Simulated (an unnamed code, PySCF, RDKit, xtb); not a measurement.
# CHNaSiTe: from the formula to a structure, part 2 of 2

Only the formula CHNaSiTe is given. Aim: find the structure of lowest free energy at 298.15 K, then its properties.

xtb, the unnamed code and PySCF; isolated molecules.

## (10) c002a at CCSD(T)/def2-TZVP

The input, input.yaml:

```yaml
crystal:
  periodic: [false, false, false]
  atoms:
    - {symbol: C, position_ang: [0.721440, -2.493565, 1.979022]}
    - {symbol: Na, position_ang: [1.874603, -3.309914, -0.073651]}
    - {symbol: Si, position_ang: [1.810456, -3.516053, 2.695199]}
    - {symbol: Te, position_ang: [3.566496, -4.998449, 2.093840]}
    - {symbol: H, position_ang: [-0.093962, -1.797631, 2.177537]}
basis:
  gaussian:
    orbitals: def2-TZVP
correlation:
  method: ccsd_t
  frozen_orbitals: {Na: 1, Te: 4, Si: 5, H: 0, C: 1}
```

Run with:

```console
$ dft run input.yaml --threads 1 --pin off --max-ram 2610MiB --events-out events.jsonl --progress --plain --runs-dir runs
```

The program printed, cut to the lines that bear on the results:

```text
Warning: RAYON_NUM_THREADS=1 ignored (pool sized by the plan → 1); use --threads N
Functional definition: HF
  name "HF"
[...]
1233 factors; integrals over basis functions are off by at most 9.5e-4 eV
[...]
mean field -20577.62542150 eV, -756.2137862246 hartree, gradient 2.7e-6 eV, S^2 0.000000; 2 other end points of the search recorded, 0 dependent functions left out; unrestricted orbitals would lower it
11 core orbitals not correlated: weight in the atoms' cores, before any rotation towards them, 1.000 or more for the frozen orbitals, at most 0.000 for the correlated occupied ones
reference -20577.62542150 eV, -756.2137862246 hartree; 17, 17 occupied and 128, 128 virtual orbitals, 1233 factors
second order -24.83940049 eV of doubles, -0.00000000 eV of singles
cycle   1  -23.59256640 eV  change     1.2e0 eV  update   1.4e-1
[...]
cycle  11  -24.38019962 eV  change    1.7e-5 eV  update   3.1e-5
perturbative correction -0.99445183 eV, -0.0365454307 hartree
Total energy: -20603.00007295 eV, -757.1462874657 hartree
```

It took 2 min on 1 thread of Arm Neoverse V1, shared host; peak memory 1.3 GiB.

Not all finalists finished at this level, so the ranking falls back on PBE0-D3(BJ)/def2-SVP.

For c891, c002a the log finds that unrestricted Hartree-Fock orbitals lie lower, a sign to watch the closed-shell reference there.

## (11) Free energies and the winner

Energies in kcal/mol from c891; G adds the thermal terms to the PBE0-D3(BJ)/def2-SVP energy.

| label | SMILES | spin | PBE0-D3(BJ)/def2-SVP | G | share at equilibrium | T1 |
| --- | --- | --- | --- | --- | --- | --- |
| c891 | [Na][Te][CH][Si] ‡ | singlet | 0.0 | 0.0 | 100.0 % | 0.014 |
| c002a | [CH]1[Na]2[Te][Si]12 ‡ | singlet | 10.0 | 9.9 | < 0.1 % | 0.015 |
| c344a | [CH]1[Si][Na][Te]1 ‡ | triplet | 20.8 | 20.4 | < 0.1 % | – |

‡ marks the bonded skeleton alone, with all bonds drawn single: no Lewis structure was assigned that passes a check against the bond lengths.

Bond lengths: C1–Na2 2.531 Å, C1–Si3 1.727 Å, C1–Te4 2.261 Å, Na2–Te4 2.856 Å, C1–H5 1.094 Å. Angles: C1–Na2–Te4 49.2°, Na2–C1–Si3 94.8°, Na2–C1–Te4 72.9°, Si3–C1–Te4 84.8°, C1–Te4–Na2 57.9°, Na2–C1–H5 108.2°, Si3–C1–H5 149.6°, Te4–C1–H5 120.2°.

```xyz
5

C     0.6249   -0.4577   -0.8649
Na   -1.0328    1.4489   -0.7132
Si    1.4377   -0.0619    0.6070
Te   -1.0539   -1.1426    0.4866
H     0.6662   -0.7934   -1.9051
```

‡ marks the bonded skeleton alone, with all bonds drawn single: no Lewis structure was assigned that passes a check against the bond lengths.

## (12) Density, orbitals and dipole (PBE0/def2-TZVPD)

The input, input.yaml:

```yaml
crystal:
  periodic: [false, false, false]
  atoms:
    - symbol: C
      position_ang: [0.624918, -0.457668, -0.864941]
    - symbol: Na
      position_ang: [-1.032783, 1.448906, -0.713162]
    - symbol: Si
      position_ang: [1.437671, -0.061933, 0.607049]
    - symbol: Te
      position_ang: [-1.053892, -1.142553, 0.486591]
    - symbol: H
      position_ang: [0.666177, -0.793423, -1.905147]
basis:
  gaussian: {orbitals: def2-TZVPD}
output: {forces: true, orbitals: {seedname: orbitals}}
hamiltonian: {xc: pbe0}
```

Run with:

```console
$ dft run input.yaml --threads 1 --pin off --max-ram 2610MiB --events-out events.jsonl --progress --plain --runs-dir runs
```

The program printed, cut to the lines that bear on the results:

```text
Warning: RAYON_NUM_THREADS=1 ignored (pool sized by the plan → 1); use --threads N
[... 2 set-up lines as earlier in the session ...]
[...]
1328 factors; their error is unknown
[...]
mean field -20633.44618206 eV, -758.2651613385 hartree, gradient 3.1e-5 eV, S^2 0.000000; 0 other end points of the search recorded, 0 dependent functions left out
[...]
reference -20633.44622375 eV, -758.2651628708 hartree; 28, 28 occupied and 155, 155 virtual orbitals, 1328 factors
Total energy: -20633.44622375 eV, -758.2651628708 hartree
Atom 0 at     0.624918    -0.457668    -0.864941 Å, force     0.133415    -0.074255     0.070478 eV/Å
Atom 1 at    -1.032783     1.448906    -0.713162 Å, force     0.037269    -0.046899     0.030790 eV/Å
Atom 2 at     1.437671    -0.061933     0.607049 Å, force    -0.363850    -0.115538    -0.341383 eV/Å
Atom 3 at    -1.053892    -1.142553     0.486591 Å, force     0.259101     0.128980    -0.120596 eV/Å
Atom 4 at     0.666177    -0.793423    -1.905147 Å, force    -0.065935     0.107712     0.360711 eV/Å
Dipole moment:    -0.417861     1.273094    -0.665207 e Å
```

It took 13 s on 1 thread of Arm Neoverse V1, shared host.

## (13) Frequencies after a tight-binding relaxation (GFN2-xTB)

The input, start.xyz:

```xyz
5
c891
C      0.624918    -0.457668    -0.864941
Na    -1.032783     1.448906    -0.713162
Si     1.437671    -0.061933     0.607049
Te    -1.053892    -1.142553     0.486591
H      0.666177    -0.793423    -1.905147
```

Run with:

```console
$ xtb start.xyz --gfn 2 --ohess tight
```

The program printed, cut to the lines that bear on the results:

```text
* xtb version 6.7.1
[...]
          :  # basis functions                  29          :
[...]
          :  # electrons                        16          :
[...]
          :  Hamiltonian                  GFN2-xTB          :
[...]
          :  net charge                          0          :
          :  unpaired electrons                  0          :
[...]
   *** convergence criteria satisfied after 21 iterations ***
[...]
   *** GEOMETRY OPTIMIZATION CONVERGED AFTER 14 ITERATIONS ***
[...]
   *** convergence criteria satisfied after 3 iterations ***
[...]
         ::                     SUMMARY                     ::
         :::::::::::::::::::::::::::::::::::::::::::::::::::::
         :: total energy              -7.591976454939 Eh    ::
         :: gradient norm              0.000352687159 Eh/a0 ::
         :: HOMO-LUMO gap              0.939536197601 eV    ::
         ::.................................................::
         :: SCC energy                -7.640806106705 Eh    ::
         :: -> isotropic ES            0.047757584668 Eh    ::
         :: -> anisotropic ES         -0.002032901443 Eh    ::
         :: -> anisotropic XC         -0.008337559058 Eh    ::
         :: -> dispersion             -0.004128050265 Eh    ::
         :: repulsion energy           0.048829651765 Eh    ::
         :: add. restraining           0.000000000000 Eh    ::
         :: total charge               0.000000000000 e     ::
         :::::::::::::::::::::::::::::::::::::::::::::::::::::
[...]
         8        2.0000           -0.2422423              -6.5917 (HOMO)
         9                         -0.2077152              -5.6522 (LUMO)
[...]
     #   Z          covCN         q      C6AA      α(0)
     1   6          3.371    -0.394    35.005     9.250
     2  11          1.991     0.415    71.885    27.438
     3  14          2.251     0.213   191.518    29.733
     4  52          2.515    -0.169   435.271    38.559
     5   1          0.923    -0.064     4.455     3.301
[...]
          | TOTAL ENERGY               -7.591976454822 Eh   |
          | TOTAL ENTHALPY             -7.570772370882 Eh   |
          | TOTAL FREE ENERGY          -7.609358235283 Eh   |
          | GRADIENT NORM               0.000352872491 Eh/α |
[...]
```

## (14) Electronic excitations (TD-PBE0/def2-SVPD)

An in-house driver calls PySCF's response routines at TD-PBE0/def2-SVPD; it has no typed input.

The program printed:

```text
coarse grid: 28208 points
cycle   1  E = -755.0684672105  dE = -2.494e+01  |g| = 3.137e+00  |ddm| = 1.005e+01
cycle   2  E = -745.7519634940  dE =  9.317e+00  |g| = 4.925e+00  |ddm| = 2.312e+01
cycle   3  E = -757.5705889656  dE = -1.182e+01  |g| = 9.061e-01  |ddm| = 2.154e+01
cycle   4  E = -757.0699021389  dE =  5.007e-01  |g| = 1.520e+00  |ddm| = 3.485e+00
cycle   5  E = -758.0183964472  dE = -9.485e-01  |g| = 2.855e-01  |ddm| = 1.898e+00
cycle   6  E = -758.0254856983  dE = -7.089e-03  |g| = 3.032e-01  |ddm| = 7.358e-01
cycle   7  E = -758.0567133891  dE = -3.123e-02  |g| = 4.814e-02  |ddm| = 3.888e-01
cycle   8  E = -758.0577950476  dE = -1.082e-03  |g| = 1.356e-02  |ddm| = 1.025e-01
cycle   9  E = -758.0578689116  dE = -7.386e-05  |g| = 2.565e-03  |ddm| = 2.685e-02
cycle  10  E = -758.0578714486  dE = -2.537e-06  |g| = 1.133e-03  |ddm| = 5.693e-03
final grid: 53864 points
cycle  11  E = -758.0579171875  dE =  1.216e-06  |g| = 2.246e-03  |ddm| = 4.809e-03
cycle  12  E = -758.0579100319  dE =  7.156e-06  |g| = 5.185e-03  |ddm| = 8.210e-03
cycle  13  E = -758.0579189291  dE = -8.897e-06  |g| = 3.738e-04  |ddm| = 5.529e-03
cycle  14  E = -758.0579189875  dE = -5.847e-08  |g| = 6.976e-05  |ddm| = 6.507e-04
cycle  15  E = -758.0579189894  dE = -1.806e-09  |g| = 1.760e-05  |ddm| = 1.313e-04
cycle  16  E = -758.0579189895  dE = -1.357e-10  |g| = 5.337e-06  |ddm| = 3.653e-05
converged SCF energy = -758.0579189895

Static polarisability (au): isotropic 109.353, principal 87.858 103.233 136.969

Singlet excitations
state   eV       nm        f      main configurations
  1   2.3018    538.6   0.01365   H->L 0.99
  2   2.5983    477.2   0.00199   H->L+1 0.97
  3   2.8970    428.0   0.01605   H->L+2 0.95
  4   3.2812    377.9   0.00292   H->L+3 0.67, H-1->L 0.19
  5   3.3566    369.4   0.01010   H-1->L 0.76, H->L+3 0.19
  6   3.4630    358.0   0.00382   H-1->L+1 0.92
  7   4.0188    308.5   0.04691   H-1->L+2 0.78, H-1->L+3 0.09
  8   4.1749    297.0   0.01194   H->L+4 0.52, H->L+5 0.30

Triplet excitations (Tamm-Dancoff, eV): 1.8623 2.1537 2.5658
```

The roots found:

| excited state | energy (eV) | strength |
| --- | --- | --- |
| 1 | 2.302 | 0.0137 |
| 2 | 2.598 | 0.0020 |
| 3 | 2.897 | 0.0160 |
| 4 | 3.281 | 0.0029 |
| 5 | 3.357 | 0.0101 |
| 6 | 3.463 | 0.0038 |
| 7 | 4.019 | 0.0469 |
| 8 | 4.175 | 0.0119 |

## (15) The cation at the same geometry (PBE0/def2-TZVPD)

The input, input.yaml:

```yaml
crystal:
  periodic: [false, false, false]
  atoms:
    - {symbol: C, position_ang: [0.624918, -0.457668, -0.864941]}
    - {symbol: Na, position_ang: [-1.032783, 1.448906, -0.713162]}
    - {symbol: Si, position_ang: [1.437671, -0.061933, 0.607049]}
    - {symbol: Te, position_ang: [-1.053892, -1.142553, 0.486591]}
    - {symbol: H, position_ang: [0.666177, -0.793423, -1.905147]}
basis:
  gaussian:
    orbitals: def2-TZVPD
total_charge: 1
magnetization:
  spin_polarized: true
  initial_magnetization: 1
hamiltonian:
  xc: pbe0
```

Run with:

```console
$ dft run input.yaml --threads 1 --pin off --max-ram 2610MiB --events-out events.jsonl --progress --plain --runs-dir runs
```

The program printed:

```text
Warning: RAYON_NUM_THREADS=1 ignored (pool sized by the plan → 1); use --threads N
[... 2 set-up lines as earlier in the session ...]
  parameter a = 0.25
  parameter kappa = 0.804
  parameter beta = 0.06672455060314922
  exchange = (1 - a)*pbe_x(kappa = kappa, mu = beta*pi^2/3) + a*exact_x
  correlation = pbe_c(beta = beta)
1328 factors; their error is unknown
mean field evaluation 1: about -20603.6502 eV, gradient 6.9e1 eV
mean field evaluation 2: about -20510.7470 eV, gradient 1.1e2 eV
mean field evaluation 4: about -20625.1364 eV, gradient 1.6e1 eV
mean field evaluation 8: about -20626.7011 eV, gradient 2.1e-1 eV
mean field evaluation 16: about -20626.8845 eV, gradient 8.3e-3 eV
mean field evaluation 32: about -20626.7511 eV, gradient 1.4e0 eV
mean field -20626.88448905 eV, -758.0240235681 hartree, gradient 3.0e-5 eV, S^2 0.761135; 2 other end points of the search recorded, 0 dependent functions left out
reference -20626.88452193 eV, -758.0240247765 hartree; 28, 27 occupied and 155, 156 virtual orbitals, 1328 factors
Total energy: -20626.88452193 eV, -758.0240247765 hartree
```

Wall time 23 s (1 thread of Arm Neoverse V1, shared host); peak memory 0.58 GiB.

Difference from the parent: 6.56 eV.

## (16) The anion at the same geometry (PBE0/def2-TZVPD)

input.yaml: that of step 15 with these lines changed.

```diff
@@ -9,9 +9,6 @@
 basis:
-  gaussian:
-    orbitals: def2-TZVPD
-total_charge: 1
-magnetization:
-  spin_polarized: true
-  initial_magnetization: 1
-hamiltonian:
-  xc: pbe0
+  gaussian: {orbitals: def2-TZVPD}
+hamiltonian: {xc: pbe0}
+scf: {lower_state_search: off}
+magnetization: {spin_polarized: true, initial_magnetization: 1}
+total_charge: -1
```

Run with:

```console
$ dft run input.yaml --threads 1 --pin off --max-ram 2610MiB --events-out events.jsonl --progress --plain --runs-dir runs
```

The program printed, cut to the lines that bear on the results:

```text
Warning: RAYON_NUM_THREADS=1 ignored (pool sized by the plan → 1); use --threads N
[... 2 set-up lines as earlier in the session ...]
[...]
1328 factors; their error is unknown
[...]
mean field -20634.11770043 eV, -758.2898391834 hartree, gradient 3.1e-6 eV, S^2 0.750419; 0 other end points of the search recorded, 0 dependent functions left out
reference -20634.11776568 eV, -758.2898415812 hartree; 29, 28 occupied and 154, 155 virtual orbitals, 1328 factors
Total energy: -20634.11776568 eV, -758.2898415812 hartree
Checks for a lower state left out: stability, starts, cluster_reference, orbital_swaps, neighbouring_geometries, increment
```

Run time: 13 s. Hardware: 1 thread of Arm Neoverse V1, shared host; peak memory 0.5 GiB.

Parent less the species with the added electron: 0.67 eV.

## (17) The triplet at the same geometry (PBE0/def2-TZVPD)

The input, input.yaml:

```yaml
crystal:
  periodic: [false, false, false]
  atoms:
    - symbol: C
      position_ang: [0.624918, -0.457668, -0.864941]
    - symbol: Na
      position_ang: [-1.032783, 1.448906, -0.713162]
    - symbol: Si
      position_ang: [1.437671, -0.061933, 0.607049]
    - symbol: Te
      position_ang: [-1.053892, -1.142553, 0.486591]
    - symbol: H
      position_ang: [0.666177, -0.793423, -1.905147]
basis:
  gaussian: {orbitals: def2-TZVPD}
magnetization: {spin_polarized: true, initial_magnetization: 2}
hamiltonian: {xc: pbe0}
```

Run with:

```console
$ dft run input.yaml --threads 1 --pin off --max-ram 2610MiB --events-out events.jsonl --progress --plain --runs-dir runs
```

The program printed, cut to the lines that bear on the results:

```text
Warning: RAYON_NUM_THREADS=1 ignored (pool sized by the plan → 1); use --threads N
[... 7 set-up lines as earlier in the session ...]
1328 factors; their error is unknown
mean field evaluation 1: about -20617.5357 eV, gradient 5.1e1 eV
mean field evaluation 2: about -20547.7711 eV, gradient 9.5e1 eV
mean field evaluation 4: about -20628.4718 eV, gradient 1.9e1 eV
mean field evaluation 8: about -20631.4114 eV, gradient 6.7e-1 eV
mean field evaluation 16: about -20631.6150 eV, gradient 3.9e-2 eV
mean field evaluation 32: about -20631.6151 eV, gradient 1.5e-5 eV
mean field -20631.61512562 eV, -758.1978712556 hartree, gradient 1.5e-5 eV, S^2 2.014280; 7 other end points of the search recorded, 0 dependent functions left out
reference -20631.61517637 eV, -758.1978731204 hartree; 29, 27 occupied and 154, 156 virtual orbitals, 1328 factors
Total energy: -20631.61517637 eV, -758.1978731204 hartree
```

Run time: 38 s. Hardware: 1 thread of Arm Neoverse V1, shared host; peak memory 0.6 GiB.

It lies 1.83 eV above the singlet.

## (18) Stability of the closed-shell solution (PBE0/def2-SVP)

The input, run.py:

```python
from pyscf import gto, dft

system = gto.M(
    atom='''
C    0.624918  -0.457668  -0.864941
Na  -1.032783   1.448906  -0.713162
Si   1.437671  -0.061933   0.607049
Te  -1.053892  -1.142553   0.486591
H    0.666177  -0.793423  -1.905147
''',
    spin=0,
    max_memory=1860,
    basis='def2-svp',
    ecp={'Te': 'def2-svp'},
    verbose=3,
)

calc0 = dft.RKS(system, xc='pbe0')
calc0 = calc0.density_fit(auxbasis='def2-universal-jkfit')
calc0.max_cycle = 100
calc0.grids.level = 3
calc0.kernel()
if not calc0.converged:
    calc0 = calc0.newton().run(calc0.mo_coeff, calc0.mo_occ)

energy = calc0.e_tot
print('Final energy', energy)
mo_i, mo_e, stable_i, stable_e = calc0.stability(internal=True, external=True, return_status=True)
print('stable: internal', stable_i, 'external', stable_e)
```

Run with:

```console
$ OMP_NUM_THREADS=1 python run.py
```

The program printed:

```text
converged SCF energy = -758.05096666263
Final energy -758.0509666626305
<class 'pyscf.df.df_jk.DFRKS'> wavefunction is stable in the internal stability analysis
<class 'pyscf.df.df_jk.DFRKS'> wavefunction is stable in the real -> complex stability analysis
<class 'pyscf.df.df_jk.DFRKS'> wavefunction is stable in the RHF/RKS -> UHF/UKS stability analysis
stable: internal True external True
```

## (19) Summary of results

What follows sums up all 2 parts.

| quantity | value |
| --- | --- |
| lowest structure found | [Na][Te][CH][Si] ‡, singlet, C1 |
| next finalist | [CH]1[Na]2[Te][Si]12 ‡, singlet, 9.9 kcal/mol higher in G |
| share at equilibrium, among the finalists | 100.0 % |
| funnel | 48 starts, 27 minima at GFN2-xTB, 17 screening runs, 6 relaxed, 3 ranked |
| harmonic wavenumbers, lowest and highest (PBE0-D3(BJ)/def2-SVP) | 101 and 3237 cm⁻¹ |
| rotational constants, same geometry | 0.1119, 0.07282, 0.0497 cm⁻¹ |
| dipole moment (PBE0/def2-TZVPD) | 7.19 D |
| HOMO energy (PBE0/def2-TZVPD) | -4.78 eV |
| LUMO energy (PBE0/def2-TZVPD) | -1.53 eV |
| HOMO–LUMO gap (PBE0/def2-TZVPD) | 3.25 eV |
| lowest excitation (TD-PBE0/def2-SVPD) | 2.30 eV (f = 0.014) |
| strongest of the states computed, same level | 4.02 eV (f = 0.047) |
| lowest triplet excitation, same level, Tamm-Dancoff | 1.86 eV |
| vertical ionisation energy | 6.56 eV |
| vertical electron affinity | 0.67 eV |
| vertical triplet less singlet | +1.83 eV |

`[Na][Te][CH][Si]` ‡ comes out lowest. Among the finalists first place is clear (9.9 kcal/mol); structures outside the list aren't covered. Spin-orbit coupling, which matters for elements this heavy, is left out. 7 minima inside the window were never screened. Lowest found is not proven lowest: the search is finite, and each finalist counts with one conformer. Bonds to the alkali or alkaline-earth atom are largely ionic, and its place along soft bends is ill-defined.

‡ marks the bonded skeleton alone, with all bonds drawn single: no Lewis structure was assigned that passes a check against the bond lengths.
